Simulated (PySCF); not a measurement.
# TeH2: NMR shieldings, spin-spin couplings, relativistic core levels, part 2 of 2

PySCF 2.14.0. Atoms count from 0. Earlier steps stand in the parts before.

## 6. NMR shieldings: PBE0/pcJ-1 Te:dyall-v2z, non-relativistic

The job: settings as JSON, then the geometry in Å.

```
{"job": {"kind": "hnmr", "xc": "PBE0", "basis": {"default": "pcJ-1", "Te": "dyall-v2z"}, "rel": "nr"}, "charge": 0, "multiplicity": 1}
Te     0.063144     0.705074     0.064530
H     -1.153936    -0.428517     0.044910
H      1.202057    -0.507192     0.040977
```

Level: PBE0/pcJ-1 Te:dyall-v2z GIAO NMR shielding, non-relativistic, Gaussian nuclei, gas phase.

What it wrote:

```text
non-relativistic SCF
coarse grid: 12976 points
cycle   1  E = -6614.9050201515  dE = -2.184e+02  |g| = 7.986e+00  |ddm| = 2.527e+00
cycle   2  E = -6615.0163957757  dE = -1.114e-01  |g| = 2.196e+00  |ddm| = 8.583e-01
cycle   3  E = -6615.0789596962  dE = -6.256e-02  |g| = 8.413e-01  |ddm| = 8.447e-01
cycle   4  E = -6615.1051674661  dE = -2.621e-02  |g| = 1.143e-01  |ddm| = 4.453e-01
cycle   5  E = -6615.1063886209  dE = -1.221e-03  |g| = 1.142e-02  |ddm| = 1.164e-01
cycle   6  E = -6615.1064312557  dE = -4.263e-05  |g| = 1.932e-03  |ddm| = 2.067e-02
cycle   7  E = -6615.1064326909  dE = -1.435e-06  |g| = 2.197e-04  |ddm| = 2.727e-03
final grid: 24792 points
cycle   8  E = -6615.1065672835  dE = -2.006e-08  |g| = 4.006e-04  |ddm| = 6.198e-04
cycle   9  E = -6615.1065672855  dE = -1.955e-09  |g| = 2.876e-04  |ddm| = 4.112e-04
cycle  10  E = -6615.1065672904  dE = -4.937e-09  |g| = 5.560e-05  |ddm| = 2.043e-04
converged SCF energy = -6615.1065672904
check of the scalar solution
cycle   1  E = -6615.1065672904  dE = -6.615e+03  |FDS-SDF| = 5.560e-05
cycle   2  E = -6615.1065672904  dE = -2.001e-11  |FDS-SDF| = 4.754e-05
converged, E = -6615.1065672904

Field gradients (au) and densities at the nuclei (bohr^-3)
atom        Vxx        Vyy        Vzz        centre      nuclear mean
  0 Te     1.7801     6.4480    -8.2281      98274.204      97924.097
  1 H     -0.0643    -0.0893     0.1537          0.387          0.387
  2 H     -0.0643    -0.0893     0.1535          0.387          0.387

Core orbital energies (eV)
atom   shell        mean    spread
  0 Te 1s       -30488.829   0.000
  0 Te 2s        -4586.266   0.000
  0 Te 3s         -920.061   0.000
  0 Te 4s         -159.063   0.000
  0 Te 5s          -17.137   0.000
  0 Te 2p        -4301.117   0.051
  0 Te 3p         -800.456   0.146
  0 Te 4p         -117.305   0.399
  0 Te 3d         -578.985   0.122
  0 Te 4d          -46.436   0.450

Shielding tensors (ppm)
atom      isotropic    diamagn.    paramagn.     s11        s22        s33       span
  0 Te     3570.01     5364.67    -1794.66    2771.99    3473.67    4464.38    1692.39
  1 H        29.67       28.67        0.99      19.54      23.19      46.27      26.73
  2 H        29.66       28.66        1.01      19.54      23.19      46.27      26.73
```

It took 5 s on 1 thread of Intel Xeon 6975P-C, shared host; peak memory 0.58 GiB.

## 7. Spin-spin couplings: PBE0/pcJ-1 Te:dyall-v2z, non-relativistic

The job: settings as JSON, then the geometry in Å.

```
{"job": {"kind": "hj", "xc": "PBE0", "basis": {"default": "pcJ-1", "Te": "dyall-v2z"}, "rel": "nr", "atoms": [0]}, "charge": 0, "multiplicity": 1}
Te     0.063144     0.705074     0.064530
H     -1.153936    -0.428517     0.044910
H      1.202057    -0.507192     0.040977
```

With the program's defaults for keys left out, this is: PBE0/pcJ-1 Te:dyall-v2z indirect spin-spin coupling, non-relativistic, Gaussian nuclei, gas phase.

What it wrote:

```text
non-relativistic SCF
coarse grid: 12976 points
cycle   1  E = -6614.9050201515  dE = -2.184e+02  |g| = 7.986e+00  |ddm| = 2.527e+00
cycle   2  E = -6615.0163957757  dE = -1.114e-01  |g| = 2.196e+00  |ddm| = 8.583e-01
cycle   3  E = -6615.0789596962  dE = -6.256e-02  |g| = 8.413e-01  |ddm| = 8.447e-01
cycle   4  E = -6615.1051674661  dE = -2.621e-02  |g| = 1.143e-01  |ddm| = 4.453e-01
cycle   5  E = -6615.1063886209  dE = -1.221e-03  |g| = 1.142e-02  |ddm| = 1.164e-01
cycle   6  E = -6615.1064312557  dE = -4.263e-05  |g| = 1.932e-03  |ddm| = 2.067e-02
cycle   7  E = -6615.1064326909  dE = -1.435e-06  |g| = 2.197e-04  |ddm| = 2.727e-03
final grid: 24792 points
cycle   8  E = -6615.1065672835  dE = -2.006e-08  |g| = 4.006e-04  |ddm| = 6.198e-04
cycle   9  E = -6615.1065672855  dE = -1.955e-09  |g| = 2.876e-04  |ddm| = 4.112e-04
cycle  10  E = -6615.1065672904  dE = -4.937e-09  |g| = 5.560e-05  |ddm| = 2.043e-04
converged SCF energy = -6615.1065672904
two-component SCF
cycle   1  E = -6615.1065672904  dE = -6.615e+03  |FDS-SDF| = 5.560e-05
cycle   2  E = -6615.1065672904  dE = -2.183e-11  |FDS-SDF| = 4.753e-05
converged, E = -6615.1065672904

Indirect spin-spin couplings
  i        j     bonds      J/Hz   K/1e19 T2/J   anisotropy/Hz
  0 125Te   1   1H    1      -21.02        5.50      -729.9
  0 125Te   2   1H    1      -20.75        5.43      -730.2
```

Wall time 11 s (1 thread of Intel Xeon 6975P-C, shared host); peak memory 0.49 GiB.

## 8. NMR shieldings: PBE0/pcJ-1 Te:dyall-v2z, spin-free

The job: settings as JSON, then the geometry in Å.

```
{"job": {"kind": "hnmr", "xc": "PBE0", "basis": {"default": "pcJ-1", "Te": "dyall-v2z"}, "rel": "sf"}, "charge": 0, "multiplicity": 1}
Te     0.063144     0.705074     0.064530
H     -1.153936    -0.428517     0.044910
H      1.202057    -0.507192     0.040977
```

Method: PBE0/pcJ-1 Te:dyall-v2z GIAO NMR shielding, spin-free X2C, Gaussian nuclei, gas phase.

What it wrote:

```text
spin-free SCF
coarse grid: 12976 points
cycle   1  E = -6794.6443134713  dE = -3.613e-01  |g| = 2.203e-01  |ddm| = 1.419e+00
cycle   2  E = -6794.6458096800  dE = -1.496e-03  |g| = 1.361e-01  |ddm| = 3.807e-01
cycle   3  E = -6794.6498482229  dE = -4.039e-03  |g| = 6.421e-02  |ddm| = 2.327e-01
cycle   4  E = -6794.6502816439  dE = -4.334e-04  |g| = 9.510e-03  |ddm| = 4.125e-02
cycle   5  E = -6794.6503125040  dE = -3.086e-05  |g| = 5.544e-04  |ddm| = 1.451e-02
cycle   6  E = -6794.6503125887  dE = -8.468e-08  |g| = 2.154e-04  |ddm| = 9.097e-04
final grid: 24792 points
cycle   7  E = -6794.6509600306  dE = -3.275e-06  |g| = 2.656e-03  |ddm| = 4.875e-04
cycle   8  E = -6794.6509600314  dE = -7.312e-10  |g| = 2.411e-04  |ddm| = 3.704e-04
cycle   9  E = -6794.6509600316  dE = -2.910e-10  |g| = 2.502e-04  |ddm| = 3.274e-04
cycle  10  E = -6794.6509600354  dE = -3.728e-09  |g| = 7.134e-06  |ddm| = 1.508e-04
converged SCF energy = -6794.6509600354
check of the scalar solution
cycle   1  E = -6794.6509600354  dE = -6.795e+03  |FDS-SDF| = 7.134e-06
cycle   2  E = -6794.6509600354  dE = -1.364e-11  |FDS-SDF| = 6.354e-06
converged, E = -6794.6509600354

Field gradients (au) and densities at the nuclei (bohr^-3)
atom        Vxx        Vyy        Vzz        centre      nuclear mean
  0 Te     2.4900     7.2554    -9.7454     224745.487     217934.396
  1 H     -0.0609    -0.0858     0.1467          0.383          0.383
  2 H     -0.0608    -0.0858     0.1466          0.383          0.383
without picture change
  0 Te                         -10.5672                    485658.630

Core orbital energies (eV)
atom   shell        mean    spread
  0 Te 1s       -31667.000   0.000
  0 Te 2s        -4880.489   0.000
  0 Te 3s         -981.672   0.000
  0 Te 4s         -171.245   0.000
  0 Te 5s          -17.997   0.000
  0 Te 2p        -4382.567   0.052
  0 Te 3p         -818.388   0.149
  0 Te 4p         -119.935   0.406
  0 Te 3d         -570.123   0.128
  0 Te 4d          -44.304   0.479

Shielding tensors (ppm)
atom      isotropic    diamagn.    paramagn.     s11        s22        s33       span
  0 Te     3520.32     5416.35    -1896.03    2700.27    3463.83    4396.86    1696.59
  1 H        29.52       28.28        1.24      19.41      23.39      45.76      26.35
  2 H        29.52       28.27        1.25      19.41      23.39      45.76      26.35
```

Wall time 5.3 s (1 thread of Intel Xeon 6975P-C, shared host); peak memory 0.58 GiB.

## 9. Spin-spin couplings: PBE0/pcJ-1 Te:dyall-v2z, spin-free

The job: settings as JSON, then the geometry in Å.

```
{"job": {"kind": "hj", "xc": "PBE0", "basis": {"default": "pcJ-1", "Te": "dyall-v2z"}, "rel": "sf", "atoms": [0]}, "charge": 0, "multiplicity": 1}
Te     0.063144     0.705074     0.064530
H     -1.153936    -0.428517     0.044910
H      1.202057    -0.507192     0.040977
```

With the program's defaults for keys left out, this is: PBE0/pcJ-1 Te:dyall-v2z indirect spin-spin coupling, X2C without spin-orbit coupling, Gaussian nuclei, gas phase.

What it wrote:

```text
spin-free SCF
coarse grid: 12976 points
cycle   1  E = -6794.6443134713  dE = -3.613e-01  |g| = 2.203e-01  |ddm| = 1.419e+00
cycle   2  E = -6794.6458096800  dE = -1.496e-03  |g| = 1.361e-01  |ddm| = 3.807e-01
cycle   3  E = -6794.6498482229  dE = -4.039e-03  |g| = 6.421e-02  |ddm| = 2.327e-01
cycle   4  E = -6794.6502816439  dE = -4.334e-04  |g| = 9.510e-03  |ddm| = 4.125e-02
cycle   5  E = -6794.6503125040  dE = -3.086e-05  |g| = 5.544e-04  |ddm| = 1.451e-02
cycle   6  E = -6794.6503125887  dE = -8.468e-08  |g| = 2.154e-04  |ddm| = 9.097e-04
final grid: 24792 points
cycle   7  E = -6794.6509600306  dE = -3.275e-06  |g| = 2.656e-03  |ddm| = 4.875e-04
cycle   8  E = -6794.6509600314  dE = -7.312e-10  |g| = 2.411e-04  |ddm| = 3.704e-04
cycle   9  E = -6794.6509600316  dE = -2.910e-10  |g| = 2.502e-04  |ddm| = 3.274e-04
cycle  10  E = -6794.6509600354  dE = -3.728e-09  |g| = 7.134e-06  |ddm| = 1.508e-04
converged SCF energy = -6794.6509600354
two-component SCF
cycle   1  E = -6794.6509600349  dE = -6.795e+03  |FDS-SDF| = 7.134e-06
cycle   2  E = -6794.6509600349  dE = -1.819e-11  |FDS-SDF| = 6.354e-06
converged, E = -6794.6509600349

Indirect spin-spin couplings
  i        j     bonds      J/Hz   K/1e19 T2/J   anisotropy/Hz
  0 125Te   1   1H    1      248.72      -65.09      -889.6
  0 125Te   2   1H    1      249.08      -65.18      -889.9
```

It took 11 s on 1 thread of Intel Xeon 6975P-C, shared host; peak memory 0.5 GiB.

## 10. Shieldings side by side

| run | Te0 | H2 | H1 | time |
| --- | --- | --- | --- | --- |
| step 3, PBE0/pcJ-1 Te:dyall-v2z, spin–orbit | 4633.7 | 38.3 | 38.3 | 19 s |
| step 6, PBE0/pcJ-1 Te:dyall-v2z, non-relativistic | 3570.0 | 29.7 | 29.7 | 5 s |
| step 8, PBE0/pcJ-1 Te:dyall-v2z, spin-free | 3520.3 | 29.5 | 29.5 | 5.3 s |

## 11. Results

What follows sums up all 2 parts.

| quantity | value |
| --- | --- |
| point group | C2v |
| rotational constants (main isotopes) | 184.81, 180.48, 91.31 GHz |
| energy from spin-orbit coupling (step 3, PBE0/pcJ-1 Te:dyall-v2z, spin–orbit) | -1.0872 Eh |
| shieldings (step 3, PBE0/pcJ-1 Te:dyall-v2z, spin–orbit) | Te0 4633.7, H1 38.3, H2 38.3 ppm |
| energy from spin-orbit coupling (step 4, PBE0/pcJ-1 Te:dyall-v2z, spin–orbit) | -1.0872 Eh |
| largest reduced coupling (step 4, PBE0/pcJ-1 Te:dyall-v2z, spin–orbit) | Te0–H2: J = 222.3 Hz, K = -58·10¹⁹ T²/J |
| Te0 3d5/2 binding energy (step 5, PBE0/pcJ-1 Te:dyall-v2z, spin–orbit) | 578.1 eV, 3d3/2 588.7 eV |
| Te0 4d5/2 binding energy (step 5, PBE0/pcJ-1 Te:dyall-v2z, spin–orbit) | 48.0 eV, 4d3/2 49.5 eV |
| energy from spin-orbit coupling (step 5, PBE0/pcJ-1 Te:dyall-v2z, spin–orbit) | -1.0872 Eh |
| shieldings (step 6, PBE0/pcJ-1 Te:dyall-v2z, non-relativistic) | Te0 3570.0, H1 29.7, H2 29.7 ppm |
| largest reduced coupling (step 7, PBE0/pcJ-1 Te:dyall-v2z, non-relativistic) | Te0–H1: J = -21.0 Hz, K = 6·10¹⁹ T²/J |
| shieldings (step 8, PBE0/pcJ-1 Te:dyall-v2z, spin-free) | Te0 3520.3, H1 29.5, H2 29.5 ppm |
| largest reduced coupling (step 9, PBE0/pcJ-1 Te:dyall-v2z, spin-free) | Te0–H2: J = 249.1 Hz, K = -65·10¹⁹ T²/J |

Over 4 steps the energy fell by 0.048 eV; of the close pairs, Te0–H2 changed most, 1.596 to 1.664 Å. In step 3, Te0 has the widest tensor, 1898 ppm. Couplings to heavy atoms from non-relativistic runs lack large relativistic terms. Te0 moves most between the runs, by 1113 ppm; the labels say what changes from run to run.
